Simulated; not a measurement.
**Hf2TiN3: properties of a relaxed candidate**

The task, for Hf2TiN3: see whether it has a gap, which orbitals make up the states near it and how charge is shared, tighten the relaxation, test it by its phonons and get its elastic tensor.

Computed with an electronic-structure code (DFT PBE, scalar-relativistic, plane waves, PAW, unless a step's input says otherwise).

1 further run of the same task is left out (set aside as unsound or not needed). Runs told in other sessions of the task aren't counted.

**1. The structure to begin with**

It takes space group P-62m (No. 189, hexagonal). The conventional cell has a = 5.362 Å, b = 5.362 Å, c = 5.353 Å, α = 90.00°, β = 90.00°, γ = 120.00°. Around Hf (site symmetry -62m) lie 6 N at 2.23 Å. Hf (site symmetry m2m) has 6 N at 2.23 to 2.26 Å in its first shell of neighbours. Ti (site symmetry -6) is surrounded by 6 N at 2.20 Å. Around N (site symmetry m) lie 2 Ti at 2.20 Å and 4 Hf at 2.23 to 2.26 Å.

As a file:

```cif
data_structure
_symmetry_space_group_name_H-M 'P 1'
_symmetry_Int_Tables_number 1
_cell_length_a 5.3625
_cell_length_b 5.3625
_cell_length_c 5.3527
_cell_angle_alpha 90.000
_cell_angle_beta 90.000
_cell_angle_gamma 120.000
_cell_volume 133.30
loop_
_atom_site_label
_atom_site_type_symbol
_atom_site_fract_x
_atom_site_fract_y
_atom_site_fract_z
_atom_site_occupancy
Hf1 Hf 0.00000 0.00000 0.50000 1
Hf2 Hf 0.33512 0.33512 0.00000 1
Hf3 Hf 0.00000 0.66488 0.00000 1
Hf4 Hf 0.66488 0.00000 0.00000 1
Ti1 Ti 0.66667 0.33333 0.50000 1
Ti2 Ti 0.33333 0.66667 0.50000 1
N1 N 0.33778 0.00000 0.74420 1
N2 N 0.00000 0.33778 0.74420 1
N3 N 0.66222 0.66222 0.74420 1
N4 N 0.33778 0.00000 0.25581 1
N5 N 0.00000 0.33778 0.25581 1
N6 N 0.66222 0.66222 0.25581 1
```

It is the end of an earlier relaxation with the same method, from a generated guess; it needn't be the stable form of this composition. At a tolerance of 0.05 Å it has space group P-62m (No. 189); it has 11.11 Å³/atom, an uncorrected energy of -1.60 eV/atom over the elements.

**2. Static run: bands, density of states and charges**

File input.yaml:

```yaml
crystal:
  lattice:
    - [5.3624732972, 2.89e-08, 0.0]
    - [-2.6812366736, 4.644038088, 0.0]
    - [0.0, 0.0, 5.3527471]
  atoms:
    - { symbol: Hf, position: [0.0, 0.0, 0.5] }
    - { symbol: Hf, position: [0.33512, 0.33512, 0.0] }
    - { symbol: Hf, position: [0.0, 0.66488, 0.0] }
    - { symbol: Hf, position: [0.66488, 0.0, 0.0] }
    - { symbol: Ti, position: [0.6666666667, 0.3333333333, 0.5] }
    - { symbol: Ti, position: [0.3333333333, 0.6666666667, 0.5] }
    - { symbol: "N", position: [0.3377795, 0.0, 0.744195] }
    - { symbol: "N", position: [0.0, 0.3377795, 0.744195] }
    - { symbol: "N", position: [0.6622205, 0.6622205, 0.744195] }
    - { symbol: "N", position: [0.3377795, 0.0, 0.255805] }
    - { symbol: "N", position: [0.0, 0.3377795, 0.255805] }
    - { symbol: "N", position: [0.6622205, 0.6622205, 0.255805] }
basis:
  ecutwfc: 420
kpoints:
  mp_grid: { grid: [12, 12, 8] }
  band_path:
    path:
      - [[0.0, 0.0, 0.0], [0.5, 0.0, 0.0], [0.33333333, 0.33333333, 0.0], [0.0, 0.0, 0.0], [0.0, 0.0, 0.5], [0.5, 0.0, 0.5], [0.33333333, 0.33333333, 0.5], [0.0, 0.0, 0.5]]
      - [[0.5, 0.0, 0.5], [0.5, 0.0, 0.0]]
      - [[0.33333333, 0.33333333, 0.5], [0.33333333, 0.33333333, 0.0]]
    npoints: 10
hamiltonian:
  xc: pbe
scf:
  occupations: { method: gaussian, width: 0.1 }
  n_extra_bands: 30
output:
  forces: true
  stress: true
  eigenvalues: true
  populations: true
  dos: { projected: true, de: 0.02, nscf_kmesh: { grid: [15, 15, 10] } }
  bader: false
```

The run is started by

```
dft run input.yaml --threads 4 --pin off --max-ram 8192MiB --backend cpu --events-out ev --progress --plain --runs-dir out
```

What it wrote:

```text
Warning: RAYON_NUM_THREADS=4 ignored (pool sized by the plan → 4); use --threads N
scf.n_extra_bands = 30 over 79 filled bands (N_el = 158.0): the run solves 109 bands
Engine: dft, aarch64-unknown-linux-gnu
Pseudopotentials: kind: paw
Pseudopotential: Hf, paw, valence charge 26, recommended cutoff 420 eV (normal), Hf.paw
Pseudopotential: Ti, paw, valence charge 12, recommended cutoff 420 eV (normal), Ti.paw
Pseudopotential: N, paw, valence charge 5, recommended cutoff 420 eV (normal), N.paw
Functional definition: PBE
  parameter kappa = 0.804
  parameter beta = 0.06672455060314922
  exchange = pbe_x(kappa = kappa, mu = beta*pi^2/3)
  correlation = pbe_c(beta = beta)
Crystal: 12 atoms, lattice volume = 133.302 Å³
Basis set: ecut = 420 eV, 2591 PW (Γ), exchange–correlation on 72×72×72 points (8 copies of the dense FFT grid, shifted against one another)
Bands: 109, of which v1, the nominal top of the filled ones, is band 79 counted from 1 (78 counted from 0)
Symmetry: 12 space group operations
Space group: P-62m (ITA 189), of the structure as read, at distance tolerance 5.1e-5 Å
k-points: 95 of 1152 (time reversal used)
Non-local potential: Hf, projectors of the file, l = 0: 3, l = 1: 2, l = 2: 2, l = 3: 3
Non-local potential: Ti, projectors of the file, l = 0: 3, l = 1: 2, l = 2: 3, l = 3: 1
Non-local potential: N, projectors of the file, l = 0: 2, l = 1: 2, l = 2: 1
PAW form: soft (Blöchl's): semilocal exchange-correlation on the pseudo side does not see the compensation charge
PAW one-centre angular grid: Hf, 590 points (default); XC on 64 Gauss nodes
PAW one-centre angular grid: Ti, 590 points (default); XC on 64 Gauss nodes
PAW one-centre angular grid: N, 110 points (default); XC on 64 Gauss nodes
Initial density: superposition of atomic densities (neutral atoms: chi_scale 0, normalization atom), corrected by the library's trained network
Initial wavefunctions: pseudopotential atomic-orbital guess
Functional: x = pbe(κ = 0.804, μ = 0.2195149727645171), c = pbe(β = 0.06672455060314922)
SCF iter   1: F=—  HF=-70208.034346 eV  |F-HF|=—  |Δ(HF+E_count)|=         —  Δρ=7.71e-3  dr2=1.96e-1  ethr=1.77e-3  ⟨swp⟩=5.0  Hψ=32008  notcnv=0  defer=407
preconditioner: auto → Kerker (q_TF=auto, 2.807 Å⁻¹)  [metal: Δε(μ)=0.010 eV  Ē_g=19.290 eV  σ=0.100 eV  W_gap=0.06  n_scr=58 (ndim 8)  ℏωp=38.9 eV  f_vac=0.000  D(μ)=2.61/eV (n_scr^D=20)]
SCF iter   2: F=—  HF=-70208.020408 eV  |F-HF|=—  |Δ(HF+E_count)|=   1.39e-2  Δρ=4.16e-3  dr2=6.45e-2  ethr=1.24e-4  ⟨swp⟩=1.0  Hψ=11970  notcnv=0  defer=875
SCF iter   3: F=—  HF=-70208.013885 eV  |F-HF|=—  |Δ(HF+E_count)|=   6.52e-3  Δρ=8.27e-4  dr2=1.93e-3  ethr=4.08e-5  ⟨swp⟩=2.0  Hψ=10133  notcnv=0  defer=875
SCF iter   4: F=—  HF=-70208.013151 eV  |F-HF|=—  |Δ(HF+E_count)|=   7.34e-4  Δρ=5.44e-4  dr2=3.34e-4  ethr=1.22e-6  ⟨swp⟩=2.0  Hψ=15419  notcnv=0  defer=875
SCF iter   5: F=—  HF=-70208.013020 eV  |F-HF|=—  |Δ(HF+E_count)|=   1.30e-4  Δρ=2.06e-4  dr2=4.81e-5  ethr=2.11e-7  ⟨swp⟩=2.0  Hψ=12854  notcnv=0  defer=875
SCF iter   6: F=—  HF=-70208.013020 eV  |F-HF|=—  |Δ(HF+E_count)|=   5.25e-7  Δρ=3.88e-5  dr2=1.66e-6  ethr=3.04e-8  ⟨swp⟩=2.0  Hψ=13957  notcnv=0  defer=875
SCF iter   7: F=—  HF=-70208.013020 eV  |F-HF|=—  |Δ(HF+E_count)|=   4.74e-7  Δρ=1.21e-5  dr2=1.76e-7  ethr=1.05e-9  ⟨swp⟩=3.0  Hψ=15667  notcnv=0  defer=875
SCF iter   8: F=—  HF=-70208.013020 eV  |F-HF|=—  |Δ(HF+E_count)|=   2.29e-7  Δρ=8.26e-6  dr2=9.66e-8  ethr=6.33e-11  ⟨swp⟩=10.9  Hψ=53420  notcnv=0
SCF iter   9: F=-70208.013020 eV  HF=-70208.013020 eV  |F-HF|=6.71e-9  |Δ(HF+E_count)|=   1.05e-7  Δρ=1.86e-6  dr2=5.95e-9  ethr=6.12e-11  ⟨swp⟩=5.0  Hψ=34282  notcnv=0
SCF 1 converged in 9 iterations: F = -70208.013020 eV  dr2 = 5.95e-9
NSCF: frozen V_eff on 93 k-points
NSCF: frozen V_eff on 162 k-points
SCF converged after 9 iterations
Free energy (F): -70208.013020 eV
Harris-Foulkes:  -70208.013020 eV  (|F-HF|=6.71e-9)
Internal energy: -70208.000083 eV  (E = F + TS)
E sigma→0 (E₀):  -70208.006551 eV
Entropy (-TS):   -0.012937 eV (-1.078 meV/atom)
Fermi energy:    20.914209 eV
--- Per-component energies (eV) ---
  E_band       = 383.545349
  E_kinetic    = 3034.708275
  E_local      = -22233.333457  (includes V_loc(G=0)·N_el)
  E_nonlocal   = -4689.582485
  E_hartree    = 10406.972863
  E_xc         = -1764.956900
  E_vxc        = -1780.437922  (∫ρ·V_xc dr)
  E_paw        = -30567.701948  (= ΣΔE_a)
  E_vpaw       = 5238.251476  (= ΣTr[D̂ρ^β])
  E_aug_tail   = 0.000818  (compensation charges beyond the density's cutoff)
  E_ewald      = -24394.107250
  E_smearing   = -0.012937  (= −TS)
  E_closure    = -0.000000  (closes the sum)
  Σ components = -70208.013020   (vs F -70208.013020, Δ=0.00e0)
--- Forces (eV/Å), atoms counted from 1 ---
  atom   1  Hf    -0.00000000    -0.00000000     0.00000000
  atom   2  Hf    -0.00202363    -0.00350503     0.00000000
  atom   3  Hf    -0.00202363     0.00350503     0.00000000
  atom   4  Hf     0.00404726     0.00000000     0.00000000
  atom   5  Ti    -0.00000000    -0.00000000     0.00000000
  atom   6  Ti    -0.00000000    -0.00000000     0.00000000
  atom   7  N     -0.00966767    -0.00000000     0.00383499
  atom   8  N      0.00483383    -0.00837244     0.00383499
  atom   9  N      0.00483383     0.00837244     0.00383499
  atom  10  N     -0.00966767    -0.00000000    -0.00383499
  atom  11  N      0.00483383    -0.00837244    -0.00383499
  atom  12  N      0.00483383     0.00837244    -0.00383499
  max |Σ_I F_I| component: 1.14e-16 eV/Å
--- Stress (GPa, compression-positive) ---
       -0.010808       0.000000       0.000000
        0.000000      -0.010808       0.000000
        0.000000       0.000000      -0.024477
  P = ⅓ Tr σ = -0.0154 GPa (-0.154 kbar)
--- Band table (eV; the first three rows and the last of 95) ---
  k-point 0: bands = ["-41.3295", "-41.2602", "-41.2602", "-41.1689", "-36.7358", "-36.7048", "-13.1247", "-13.0527", "-13.0527", "-13.0527", "-12.9046", "-12.9046", "-10.4312", "-10.3972", "-10.3972", "-10.2844", "-10.2587", "-10.0436", "-10.0436", "-9.9551", "-9.9551", "-9.8570", "-9.6933", "-9.6933", "4.0311", "5.9611", "5.9611", "6.1392", "6.1392", "6.7297", "8.7406", "8.7650", "8.7650", "8.7663", "8.7663", "8.7744", "8.7777", "8.7941", "8.8066", "8.8074", "8.8116", "8.8116", "8.8121", "8.8121", "8.8145", "8.8145", "8.8321", "8.8321", "8.8567", "8.8567", "8.8644", "8.9108", "8.9108", "8.9212", "8.9215", "8.9503", "8.9648", "8.9648", "12.7021", "14.8495", "14.8495", "14.9330", "15.1342", "15.1342", "15.1916", "15.2855", "15.3734", "15.5449", "15.5449", "16.5159", "16.5159", "17.7071", "17.7071", "18.0005", "18.0005", "19.5425", "20.3008", "20.9567", "20.9567", "21.0789", "21.1644", "21.4225", "21.4225", "22.1350", "22.1350", "22.5350", "22.8799", "23.0465", "24.0621", "24.0621", "24.0622", "24.0622", "24.7557", "25.0667", "25.0667", "25.6552", "25.6552", "26.1633", "26.1633", "27.1799", "27.2515", "27.4598", "27.4598", "27.8195", "27.8195", "28.7467", "29.0478", "29.0478", "30.2527"]
  k-point 1: bands = ["-41.3293", "-41.2602", "-41.2602", "-41.1692", "-36.7358", "-36.7048", "-13.1227", "-13.0535", "-13.0528", "-13.0528", "-12.9047", "-12.9047", "-10.4264", "-10.3951", "-10.3951", "-10.2831", "-10.2567", "-10.0643", "-10.0643", "-9.9359", "-9.9359", "-9.8686", "-9.6935", "-9.6935", "4.1128", "5.9443", "5.9443", "6.1609", "6.1609", "6.5894", "8.7430", "8.7649", "8.7649", "8.7664", "8.7664", "8.7751", "8.7783", "8.7924", "8.8065", "8.8065", "8.8109", "8.8109", "8.8124", "8.8124", "8.8140", "8.8140", "8.8321", "8.8321", "8.8587", "8.8587", "8.8644", "8.9115", "8.9115", "8.9201", "8.9211", "8.9441", "8.9627", "8.9627", "12.9145", "14.6868", "14.7303", "14.7388", "14.7388", "15.0906", "15.0906", "15.6497", "15.7854", "15.8057", "15.8057", "16.5371", "16.5371", "17.6036", "17.6036", "17.8357", "17.8357", "18.7749", "20.8610", "20.9955", "20.9955", "21.1311", "21.2161", "21.5766", "21.5766", "22.2270", "22.2270", "22.6582", "22.8038", "23.1145", "23.9959", "23.9959", "24.2245", "24.2245", "24.6324", "24.9634", "24.9634", "25.6379", "25.6379", "26.0754", "26.0754", "27.0857", "27.1471", "27.3096", "27.3096", "27.7943", "27.7943", "28.0278", "28.8546", "28.8546", "30.2728"]
  k-point 2: bands = ["-41.3287", "-41.2602", "-41.2602", "-41.1698", "-36.7359", "-36.7048", "-13.1177", "-13.0556", "-13.0531", "-13.0531", "-12.9051", "-12.9051", "-10.4102", "-10.3897", "-10.3897", "-10.2798", "-10.2573", "-10.0998", "-10.0998", "-9.9044", "-9.9044", "-9.8960", "-9.6940", "-9.6940", "4.3493", "5.9138", "5.9138", "6.2032", "6.2032", "6.2213", "8.7492", "8.7649", "8.7649", "8.7665", "8.7665", "8.7768", "8.7799", "8.7866", "8.8056", "8.8061", "8.8094", "8.8094", "8.8128", "8.8128", "8.8136", "8.8136", "8.8321", "8.8321", "8.8630", "8.8630", "8.8644", "8.9141", "8.9141", "8.9154", "8.9201", "8.9354", "8.9568", "8.9568", "13.4935", "14.3266", "14.3791", "14.4702", "14.4702", "15.2841", "15.2841", "16.0313", "16.1804", "16.1804", "16.2835", "16.6040", "16.6040", "17.3038", "17.3038", "17.4637", "17.4637", "17.6433", "21.0834", "21.0834", "21.2531", "21.3616", "21.4498", "21.9739", "21.9739", "22.4705", "22.4705", "22.6034", "22.8507", "23.3930", "23.9442", "23.9442", "24.3630", "24.4400", "24.4400", "24.7456", "24.7456", "25.5833", "25.5833", "25.8355", "25.8355", "26.4713", "26.8955", "27.0208", "27.0208", "27.3329", "27.7196", "27.7196", "28.3681", "28.3681", "30.4080"]
  k-point 94: bands = ["-41.2836", "-41.2836", "-41.2814", "-41.1705", "-36.7205", "-36.7205", "-13.0850", "-13.0850", "-13.0759", "-12.9832", "-12.9832", "-12.8740", "-10.4796", "-10.3836", "-10.3836", "-10.2107", "-10.2107", "-10.1134", "-9.9419", "-9.8880", "-9.8880", "-9.8454", "-9.8453", "-9.8453", "5.5995", "5.7473", "5.7473", "5.7688", "5.7688", "5.9866", "8.7773", "8.7773", "8.7801", "8.7819", "8.7864", "8.7864", "8.7908", "8.7916", "8.7916", "8.8051", "8.8054", "8.8054", "8.8128", "8.8128", "8.8128", "8.8141", "8.8209", "8.8209", "8.8251", "8.8251", "8.8315", "8.9100", "8.9100", "8.9160", "8.9216", "8.9226", "8.9226", "8.9430", "14.8389", "14.8389", "14.8515", "15.0950", "15.0950", "15.1075", "15.8441", "15.8769", "15.8769", "15.8791", "15.8791", "15.9908", "16.7292", "16.7292", "16.7467", "16.9102", "16.9102", "16.9777", "20.4935", "20.4935", "20.5076", "20.6828", "20.6912", "20.6912", "22.5751", "22.9883", "22.9883", "23.2833", "23.3918", "23.3918", "23.4864", "24.0943", "24.0943", "24.6437", "25.0830", "25.0830", "25.8165", "25.9133", "25.9621", "25.9621", "26.1931", "26.1931", "26.4845", "27.2018", "27.4765", "27.4765", "27.6829", "27.6829", "29.6653", "29.6896", "30.4280"]
--- Löwdin populations: 12 sites ---
  site symbol       q [e]
     0     Hf     25.3119
     1     Hf     25.3005
     2     Hf     25.3005
     3     Hf     25.3005
     4     Ti     11.1260
     5     Ti     11.1260
     6      N      5.6862
     7      N      5.6862
     8      N      5.6862
     9      N      5.6862
    10      N      5.6862
    11      N      5.6862
  spilling = 0.002640 (of n_electrons = 158.000000)
```

It took 2.6 min on 4 threads of Arm Neoverse V2, shared host; peak memory 1.9 GiB.

Site by site:

```
atom  Löwdin electrons
 Hf1             25.31
 Hf2             25.30
 Hf3             25.30
 Hf4             25.30
 Ti5             11.13
 Ti6             11.13
  N7              5.69
  N8              5.69
  N9              5.69
 N10              5.69
 N11              5.69
 N12              5.69
```

The Löwdin counts miss 0.42 of the 158 electrons, which the atomic orbitals do not span, so they are no charges.

From bands.tsv, the levels nearest the Fermi level at the path's corners, in eV from the Fermi level:

```
point  band 76  band 77  band 78  band 79  band 80  band 81  band 82  band 83
    Γ    -1.37    -0.61     0.04     0.04     0.17     0.25     0.51     0.51
    M    -2.19    -2.13    -1.78    -1.75     0.52     0.89     1.76     1.87
    K    -2.18    -2.11    -2.11    -2.03     1.15     1.15     1.74     1.84
    Γ    -1.37    -0.61     0.04     0.04     0.17     0.25     0.51     0.51
    A    -3.99     0.30     0.30     0.59     0.78     1.01     1.28     1.75
    L    -4.01    -0.37    -0.37    -0.32    -0.30    -0.21     0.03     1.83
    H    -3.94    -0.42    -0.42    -0.41    -0.23    -0.22    -0.22     1.66
    A    -3.99     0.30     0.30     0.59     0.78     1.01     1.28     1.75
    L    -4.01    -0.37    -0.37    -0.32    -0.30    -0.21     0.03     1.83
    M    -2.19    -2.13    -1.78    -1.75     0.52     0.89     1.76     1.87
    H    -3.94    -0.42    -0.42    -0.41    -0.23    -0.22    -0.22     1.66
    K    -2.18    -2.11    -2.11    -2.03     1.15     1.15     1.74     1.84
```

Counts of states by energy window (eV from the Fermi level), total and by projection:

```csv
from,to,total,Hf 5d,Ti 3d,N 2p
-8,-7,1.86,0.43,0.11,0.99
-7,-6,6.32,1.40,0.37,3.71
-6,-5,8.92,1.90,0.70,5.66
-5,-4,9.91,1.89,0.97,6.60
-4,-3,6.89,1.05,0.69,4.88
-3,-2,2.05,0.38,0.26,1.33
-2,-1,2.77,1.17,0.77,0.69
-1,0,3.24,1.30,1.27,0.52
0,1,4.71,2.02,1.85,0.60
1,2,6.45,1.47,4.05,0.60
2,3,9.02,1.40,5.65,1.12
3,4,6.70,3.42,1.38,1.04
4,5,9.62,5.85,0.76,1.62
5,6,8.29,5.44,0.28,1.22
```

A further 116 or so states lie below the table's range.

**3. Changed: hubbard.sites [{species: Ti, l: d, u_eff: 6.0}], hubbard.double_counting fll, occupations.method cold, occupations.width 0.01**

input.yaml, as its differences from that of step 2:

```diff
@@ -22,19 +22,10 @@
   mp_grid: { grid: [12, 12, 8] }
-  band_path:
-    path:
-      - [[0.0, 0.0, 0.0], [0.5, 0.0, 0.0], [0.33333333, 0.33333333, 0.0], [0.0, 0.0, 0.0], [0.0, 0.0, 0.5], [0.5, 0.0, 0.5], [0.33333333, 0.33333333, 0.5], [0.0, 0.0, 0.5]]
-      - [[0.5, 0.0, 0.5], [0.5, 0.0, 0.0]]
-      - [[0.33333333, 0.33333333, 0.5], [0.33333333, 0.33333333, 0.0]]
-    npoints: 10
 hamiltonian:
   xc: pbe
+  hubbard: { sites: [{ species: Ti, l: d, u_eff: 6.0 }], double_counting: fll }
 scf:
-  occupations: { method: gaussian, width: 0.1 }
-  n_extra_bands: 30
+  occupations: { method: cold, width: 0.01 }
 output:
   forces: true
+  eigenvalues: true
   stress: true
-  eigenvalues: true
-  populations: true
-  dos: { projected: true, de: 0.02, nscf_kmesh: { grid: [15, 15, 10] } }
-  bader: false
```

The run is started by

```
dft run input.yaml --threads 4 --pin off --max-ram 8192MiB --backend cpu --events-out ev --progress --plain --runs-dir out
```

What it wrote (excerpt; [...] marks lines left out):

```text
Warning: RAYON_NUM_THREADS=4 ignored (pool sized by the plan → 4); use --threads N
Hf: projections on atomic orbitals take those of the free atom [Kr 4d10] 4f14 5s2 5p6 5d2 6s2, of charge +0.00 (hamiltonian.pseudopotentials.projection_atoms); the dataset's partial waves leave at most 4.9e-5 of an orbital's norm unspanned inside its sphere
[...]
  atom   5  Ti    -0.00000000    -0.00000000     0.00000000
  atom   6  Ti    -0.00000000    -0.00000000     0.00000000
  atom   7  N     -0.02427545    -0.00000000     0.07709142
  atom   8  N      0.01213773    -0.02102316     0.07709142
[...]
--- Stress (GPa, compression-positive) ---
        1.976836       0.000000       0.000000
        0.000000       1.976836       0.000000
        0.000000       0.000000       3.191997
  P = ⅓ Tr σ = 2.3819 GPa (23.819 kbar)
--- Band table (eV; the first three rows and the last of 95) ---
[...]
Occupation matrices written to <dir>
```

It took 54 s on 4 threads of Arm Neoverse V2, shared host; peak memory 1.7 GiB.

```
    run     ending                                                           energy change  pressure (GPa)  gap (eV)  force (eV/Å)  cycles     time
 step 2  converged                                                                       0             0.0      0.00          0.01       9  2.6 min
variant  converged  +963.9 meV/atom (σ→0) (Hubbard term changed: no physical gain or loss)             2.4      0.00          0.08      15     54 s
```

Changing the Hubbard U, double counting of the Hubbard term and smearing moves the energy by +963.9 meV/atom (σ→0 values), and the pressure goes from 0.0 to 2.4 GPa and the largest force goes from 0.01 to 0.08 eV/Å. The U term adds an energy of its own, so the shift says nothing about which run is better.

[end of part 1 of 3]
